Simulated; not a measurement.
# LiB3: a trial structure relaxed, part 2 of 2

The task: take a trial cell of LiB3 to zero force and stress.

DFT PBE, scalar-relativistic, plane waves, PAW.

### Step 4. Coarse relaxation, continued

The end of the coarse run is made exact in the group found at a tolerance of 0.06 Å and reduced to its primitive cell.

Input file input.yaml:

```yaml
crystal:
  lattice:
    - [4.6970598928, 0.0, 0.0]
    - [-2.3485299464, 4.0677731903, 0.0]
    - [0.0, 0.0, 4.2614523995]
  atoms:
    - { symbol: Li, position: [0.3333333333, 0.6666666667, 0.0] }
    - { symbol: Li, position: [0.6666666667, 0.3333333333, 0.0] }
    - { symbol: B, position: [0.7922687211, 0.2077312789, 0.5] }
    - { symbol: B, position: [0.7922687211, 0.5845374422, 0.5] }
    - { symbol: B, position: [0.4154625578, 0.2077312789, 0.5] }
    - { symbol: B, position: [0.2077312789, 0.7922687211, 0.5] }
    - { symbol: B, position: [0.2077312789, 0.4154625578, 0.5] }
    - { symbol: B, position: [0.5845374422, 0.7922687211, 0.5] }
basis:
  ecutwfc: 420
kpoints:
  mp_grid: { grid: [6, 6, 4] }
hamiltonian:
  xc: pbe
scf:
  occupations: { method: gaussian, width: 0.1 }
  lower_state_search: "off"
output:
  forces: true
  stress: true
  eigenvalues: true
relax:
  adjacent_minimum: "off"
  f_tol: 0.04
  max_steps: 70
  cell: { stress_tol: 0.4 }
```

Launch:

```console
> dft run input.yaml --threads 1 --pin off --max-ram 2560MiB --backend cpu --events-out ev --progress --plain --runs-dir out
```

Standard output, cut to the lines that bear on the results:

```text
Warning: RAYON_NUM_THREADS=1 ignored (pool sized by the plan → 1); use --threads N
[...]
Pseudopotentials: kind: paw
Pseudopotential: Li, paw, valence charge 3, recommended cutoff 420 eV (normal), Li.paw
Pseudopotential: B, paw, valence charge 3, recommended cutoff 420 eV (normal), B.paw
Functional definition: PBE
[...]
Crystal: 8 atoms, lattice volume = 81.422 Å³
Basis set: ecut = 420 eV, 1605 PW (Γ), exchange–correlation on 64×64×60 points (8 copies of the dense FFT grid, shifted against one another)
Bands: 20, of which v1, the nominal top of the filled ones, is band 12 counted from 1 (11 counted from 0)
Symmetry: 24 space group operations
Space group: P6/mmm (ITA 191), of the structure as read, at distance tolerance 4.3e-5 Å
k-points: 21 of 144
[...]
SCF iter   1: F=—  HF=-1342.046135 eV  |F-HF|=—  |Δ(HF+E_count)|=         —  Δρ=8.32e-3  dr2=7.87e-2  ethr=1.77e-3  ⟨swp⟩=5.9  Hψ=2270  notcnv=0  defer=7
[...]
  F+E_penalty+E_count = -1342.03427414 eV   max|allowed force component| = 7.691e-3 eV/Å   (the final SCF, on the basis selected at the relaxed cell)
  cell:  # Å, volume = 81.5240 Å³
    - [4.688719076449499, 1.1131452098049609e-32, 0.0]
    - [-2.3443595382247495, 4.060549831413977, 3.8861734950992216e-33]
    - [0.0, 4.071206183553281e-33, 4.281997696284823]
  atoms:
    - { symbol: Li, position: [0.3333333333333333, 0.6666666666666667, 0.0] }
    - { symbol: Li, position: [0.6666666666666667, 0.3333333333333333, 0.0] }
    - { symbol: B, position: [0.7909627007559089, 0.20903729924409112, 0.49999999999999994] }
    - { symbol: B, position: [0.790962700755909, 0.5819254015118178, 0.49999999999999994] }
    - { symbol: B, position: [0.4180745984881822, 0.20903729924409112, 0.49999999999999994] }
    - { symbol: B, position: [0.20903729924409112, 0.7909627007559089, 0.49999999999999994] }
    - { symbol: B, position: [0.20903729924409112, 0.41807459848818224, 0.49999999999999994] }
    - { symbol: B, position: [0.5819254015118178, 0.7909627007559089, 0.49999999999999994] }
```

Wall time 10 s (1 thread of Arm Neoverse V1, shared host); peak memory 0.33 GiB.

Relaxation path:

| step | energy from step 1 (eV/cell) | largest force component (eV/Å) | pressure (GPa) | volume (Å³) |
| --- | --- | --- | --- | --- |
| 1 | 0.0000 | 0.4059 | -0.29 | 81.42 |
| 2 | -0.0095 | 0.2249 | -0.41 | 81.66 |
| 3 | -0.0139 | 0.0075 | -0.01 | 81.52 |
| 4 | -0.0139 | 0.0077 | 0.00 | 81.52 |

Step 1 is the start. Step 4 repeats the geometry before it on a plane-wave basis chosen anew for that cell, so its energy need not be comparable with the rows above.

|  | before | after | change |
| --- | --- | --- | --- |
| a (Å) | 4.697 | 4.689 | -0.2 % |
| b (Å) | 4.697 | 4.689 | -0.2 % |
| c (Å) | 4.261 | 4.282 | +0.5 % |
| volume (Å³/atom) | 10.18 | 10.19 | +0.1 % |
| shortest distance (Å) | 1.690 | 1.698 | +0.5 % |
| space group (0.01 Å) | P6/mmm | P6/mmm | same |

The run keeps the 24 symmetry operations of the start, so it could not have lowered the symmetry.

### Step 5. Relaxation on the finer mesh

The end of the coarse run is made exact in the group found at a tolerance of 0.06 Å and reduced to its primitive cell.

Input file input.yaml:

```yaml
crystal:
  lattice:
    - [4.6887190764, 0.0, 0.0]
    - [-2.3443595382, 4.0605498314, 0.0]
    - [0.0, 0.0, 4.2819976963]
  atoms:
    - { symbol: Li, position: [0.3333333333, 0.6666666667, 0.0] }
    - { symbol: Li, position: [0.6666666667, 0.3333333333, 0.0] }
    - { symbol: B, position: [0.7909627008, 0.2090372992, 0.5] }
    - { symbol: B, position: [0.7909627008, 0.5819254015, 0.5] }
    - { symbol: B, position: [0.4180745985, 0.2090372992, 0.5] }
    - { symbol: B, position: [0.2090372992, 0.7909627008, 0.5] }
    - { symbol: B, position: [0.2090372992, 0.4180745985, 0.5] }
    - { symbol: B, position: [0.5819254015, 0.7909627008, 0.5] }
basis:
  ecutwfc: 420
kpoints:
  mp_grid: { grid: [12, 12, 10] }
hamiltonian:
  xc: pbe
scf:
  occupations: { method: gaussian, width: 0.1 }
output:
  forces: true
  stress: true
  eigenvalues: true
  write_density: true
  write_potential: true
  elf: true
  volumetric_format: npy
relax:
  adjacent_minimum: "off"
  f_tol: 0.01
  max_steps: 80
  cell: { stress_tol: 0.05 }
```

Launch:

```console
> dft run input.yaml --threads 1 --pin off --max-ram 2560MiB --backend cpu --events-out ev --progress --plain --runs-dir out
```

Standard output, cut to the lines that bear on the results:

```text
Warning: RAYON_NUM_THREADS=1 ignored (pool sized by the plan → 1); use --threads N
[...]
[... 4 set-up lines as earlier in the session ...]
[...]
Crystal: 8 atoms, lattice volume = 81.524 Å³
Basis set: ecut = 420 eV, 1605 PW (Γ), exchange–correlation on 64×64×60 points (8 copies of the dense FFT grid, shifted against one another)
Bands: 20, of which v1, the nominal top of the filled ones, is band 12 counted from 1 (11 counted from 0)
[... 2 set-up lines as earlier in the session ...]
k-points: 114 of 1440
[...]
SCF iter   1: F=—  HF=-1342.056099 eV  |F-HF|=—  |Δ(HF+E_count)|=         —  Δρ=7.37e-3  dr2=6.13e-2  ethr=1.77e-3  ⟨swp⟩=6.0  Hψ=12310  notcnv=0  defer=45
[...]
--- Relaxed structure (3 steps of the walk, 3 accepted, 1 SCFs on fresh bases) ---
  F+E_penalty+E_count = -1342.03832005 eV   max|allowed force component| = 2.861e-3 eV/Å   (the final SCF, on the basis selected at the relaxed cell)
  cell:  # Å, volume = 81.6660 Å³
    - [4.695179643480471, 0.0, 0.0]
    - [-2.3475898217402356, 4.066144846585651, 0.0]
    - [0.0, 0.0, 4.277660353797341]
  atoms:
    - { symbol: Li, position: [0.3333333333333333, 0.6666666666666667, 0.0] }
    - { symbol: Li, position: [0.6666666666666666, 0.3333333333333333, 0.0] }
    - { symbol: B, position: [0.7911644678795192, 0.20883553212048064, 0.5] }
    - { symbol: B, position: [0.7911644678795193, 0.5823289357590385, 0.5] }
    - { symbol: B, position: [0.4176710642409613, 0.20883553212048064, 0.5] }
    - { symbol: B, position: [0.2088355321204807, 0.7911644678795193, 0.5] }
    - { symbol: B, position: [0.20883553212048064, 0.4176710642409613, 0.5] }
    - { symbol: B, position: [0.5823289357590385, 0.7911644678795193, 0.5] }
```

Wall time 51 s (1 thread of Arm Neoverse V1, shared host); peak memory 0.44 GiB.

Relaxation path:

| step | E - E(step 1) (eV/cell) | largest force component (eV/Å) | pressure (GPa) | volume (Å³) |
| --- | --- | --- | --- | --- |
| 1 | 0.0000 | 0.0553 | 0.39 | 81.52 |
| 2 | -0.0004 | 0.0402 | 0.23 | 81.57 |
| 3 | -0.0006 | 0.0027 | 0.04 | 81.67 |
| 4 | -0.0008 | 0.0029 | 0.04 | 81.67 |

Step 1 is the start. Step 4 repeats the geometry before it on a plane-wave basis chosen anew for that cell, so its energy need not be comparable with the rows above.

|  | before | after | change |
| --- | --- | --- | --- |
| a (Å) | 4.689 | 4.695 | +0.1 % |
| b (Å) | 4.689 | 4.695 | +0.1 % |
| c (Å) | 4.282 | 4.278 | -0.1 % |
| volume (Å³/atom) | 10.19 | 10.21 | +0.2 % |
| shortest distance (Å) | 1.698 | 1.698 | 0.0 % |
| space group (0.01 Å) | P6/mmm | P6/mmm | same |

The run keeps the 24 symmetry operations of the start, so it could not have lowered the symmetry.

Density in a lattice plane of the grid's cell (edges 4.70 and 4.70 Å, at 0.500 of the third edge), which holds B.

Values in e/Å³, 12 rows by 12 columns:
```
0.14 0.28 0.62 0.92 0.81 0.54 0.54 0.80 0.92 0.62 0.28 0.14
0.36 0.62 0.69 0.45 0.74 0.67 0.74 0.45 0.69 0.62 0.36 0.28
0.75 0.92 0.45 0.67 0.85 0.85 0.67 0.45 0.92 0.75 0.62 0.62
0.89 0.81 0.74 0.85 0.84 0.85 0.74 0.80 0.89 0.92 0.69 0.92
0.59 0.54 0.67 0.85 0.85 0.67 0.54 0.59 0.80 0.45 0.45 0.80
0.43 0.54 0.74 0.67 0.74 0.54 0.43 0.54 0.74 0.67 0.74 0.54
0.59 0.80 0.45 0.45 0.80 0.59 0.54 0.67 0.85 0.85 0.67 0.54
0.89 0.92 0.69 0.92 0.89 0.80 0.74 0.85 0.84 0.85 0.74 0.81
0.75 0.62 0.62 0.75 0.92 0.45 0.67 0.85 0.85 0.67 0.45 0.92
0.36 0.28 0.36 0.62 0.69 0.45 0.74 0.67 0.74 0.45 0.69 0.62
0.14 0.14 0.28 0.62 0.92 0.80 0.54 0.54 0.81 0.92 0.62 0.28
0.08 0.14 0.36 0.75 0.89 0.59 0.43 0.59 0.89 0.75 0.36 0.14
```
Columns run along the first of these edges and rows up along the second, over one cell in 12 and 12 even steps from the bottom left corner. Atoms in the plane (fractional): B at (0.79, 0.21), B at (0.79, 0.58), B at (0.42, 0.21), B at (0.21, 0.79), B at (0.21, 0.42), B at (0.58, 0.79).

ELF in the same plane.

Ten even steps from '0' (0.00) to '9' (0.93):
```
013578998754467899875210
235666555555555567765311
567531114666421125776444
887400026786200037887667
998200168986100279997679
997313689986213799974579
986457899986447998521379
765578888876567874100278
545666667765456641000366
445542124554445542124554
566300014665456776666654
787200147876567888887556
997312589974468999875468
997547999731268998631379
997679997200168986100289
876678873000268762000478
544467752112466641113576
211356776555555555566653
001257899876445789987531
001368999975457999986310
```
Columns run along the first of these edges and rows up along the second, over one cell in 24 and 20 even steps from the bottom left corner. Atoms in the plane (fractional): B at (0.79, 0.21), B at (0.79, 0.58), B at (0.42, 0.21), B at (0.21, 0.79), B at (0.21, 0.42), B at (0.58, 0.79).

Both are smooth fields of the valence electrons: close to the nuclei they are not physical.

The highest ELF values outside the cores: 0.93 on the B–B line, 0.9 Å from B; 0.88 between the atoms, 1.0 Å from B.

### Step 6. Changing settings: xc_grid 1, xc pbesol

Input file input.yaml:

```yaml
crystal:
  lattice:
    - [4.6951796435, 0.0, 0.0]
    - [-2.3475898217, 4.0661448466, 0.0]
    - [0.0, 0.0, 4.2776603538]
  atoms:
    - { symbol: Li, position: [0.3333333333, 0.6666666667, 0.0] }
    - { symbol: Li, position: [0.6666666667, 0.3333333333, 0.0] }
    - { symbol: B, position: [0.7911644679, 0.2088355321, 0.5] }
    - { symbol: B, position: [0.7911644679, 0.5823289358, 0.5] }
    - { symbol: B, position: [0.4176710642, 0.2088355321, 0.5] }
    - { symbol: B, position: [0.2088355321, 0.7911644679, 0.5] }
    - { symbol: B, position: [0.2088355321, 0.4176710642, 0.5] }
    - { symbol: B, position: [0.5823289358, 0.7911644679, 0.5] }
basis:
  ecutwfc: 420
  xc_grid: 1
kpoints:
  mp_grid: { grid: [12, 12, 10] }
hamiltonian:
  xc: pbesol
scf:
  occupations: { method: gaussian, width: 0.1 }
output:
  forces: true
  eigenvalues: true
  stress: true
```

Launch:

```console
> dft run input.yaml --threads 1 --pin off --max-ram 2560MiB --backend cpu --events-out ev --progress --plain --runs-dir out
```

Standard output, cut to the lines that bear on the results:

```text
Warning: RAYON_NUM_THREADS=1 ignored (pool sized by the plan → 1); use --threads N
[...]
[... 3 set-up lines as earlier in the session ...]
Functional definition: PBEsol
[...]
Crystal: 8 atoms, lattice volume = 81.666 Å³
Basis set: ecut = 420 eV, 1605 PW (Γ)
Bands: 20, of which v1, the nominal top of the filled ones, is band 12 counted from 1 (11 counted from 0)
[... 2 set-up lines as earlier in the session ...]
k-points: 114 of 1440
[...]
SCF iter   1: F=—  HF=-1318.974198 eV  |F-HF|=—  |Δ(HF+E_count)|=         —  Δρ=9.22e-3  dr2=1.17e-1  ethr=1.77e-3  ⟨swp⟩=6.0  Hψ=12325  notcnv=0  defer=39
[...]
Fermi energy:    5.556667 eV
[...]
--- Forces (eV/Å), atoms counted from 1 ---
  atom   1  Li     0.00000000    -0.00000000     0.00000000
  atom   2  Li    -0.00000000     0.00000000    -0.00000000
  atom   3  B     -0.05076390     0.02930855     0.00000000
  atom   4  B     -0.00000000    -0.05861710    -0.00000000
  atom   5  B      0.05076390     0.02930855    -0.00000000
  atom   6  B      0.05076390    -0.02930855    -0.00000000
  atom   7  B      0.00000000     0.05861710     0.00000000
  atom   8  B     -0.05076390    -0.02930855     0.00000000
[...]
--- Stress (GPa, compression-positive) ---
       -1.685071      -0.000000      -0.000000
       -0.000000      -1.685071       0.000000
       -0.000000       0.000000      -0.698971
  P = ⅓ Tr σ = -1.3564 GPa (-13.564 kbar)
--- Band table (eV; the first three rows and the last of 114) ---
  k-point 0: bands = ["-40.5719", "-40.5369", "-8.3039", "-2.7960", "-2.6872", "-2.6872", "-0.5693", "-0.1482", "0.2783", "0.2783", "6.0740", "6.8990", "7.8866", "7.8866", "8.1032", "8.8175", "8.8175", "10.5051", "10.5051", "10.9347"]
[...]
```

Run time: 11 s. Hardware: 1 thread of Arm Neoverse V1, shared host; peak memory 0.4 GiB.

```csv
run,ending,energy change,pressure (GPa),gap (eV),force (eV/Å),cycles,time
step 5,converged,-,0.0,0.00,0.00,-,51 s
variant,converged,not comparable,-1.4,0.00,0.06,7,11 s
```

After a change of functional the difference of the totals has no physical meaning; the pressure goes from 0.0 to -1.4 GPa and the largest force goes from 0.00 to 0.06 eV/Å. The numerical grids changed too.

### Step 7. What came out

The summary covers parts 1 to 2. Changes of volume or cell count from the first structure of part 1.

| quantity | value |
| --- | --- |
| symmetry at the end (tolerance 0.05 Å) | space group P6/mmm (No. 191) |
| conventional cell | a = 4.695 Å, b = 4.695 Å, c = 4.278 Å, α = 90.00°, β = 90.00°, γ = 120.00° |
| volume | 10.21 Å³/atom |
| energy over the elements | +0.35 eV/atom |
| gap on the mesh | none (metal) |

In words: The space group P6/mmm (No. 191) is kept, and the volume per atom shrinks by 9.7 % from the first guess. With a positive formation energy it can't be a ground state. No finished test with a distortion of lower symmetry is shown, so the end may be a saddle point.
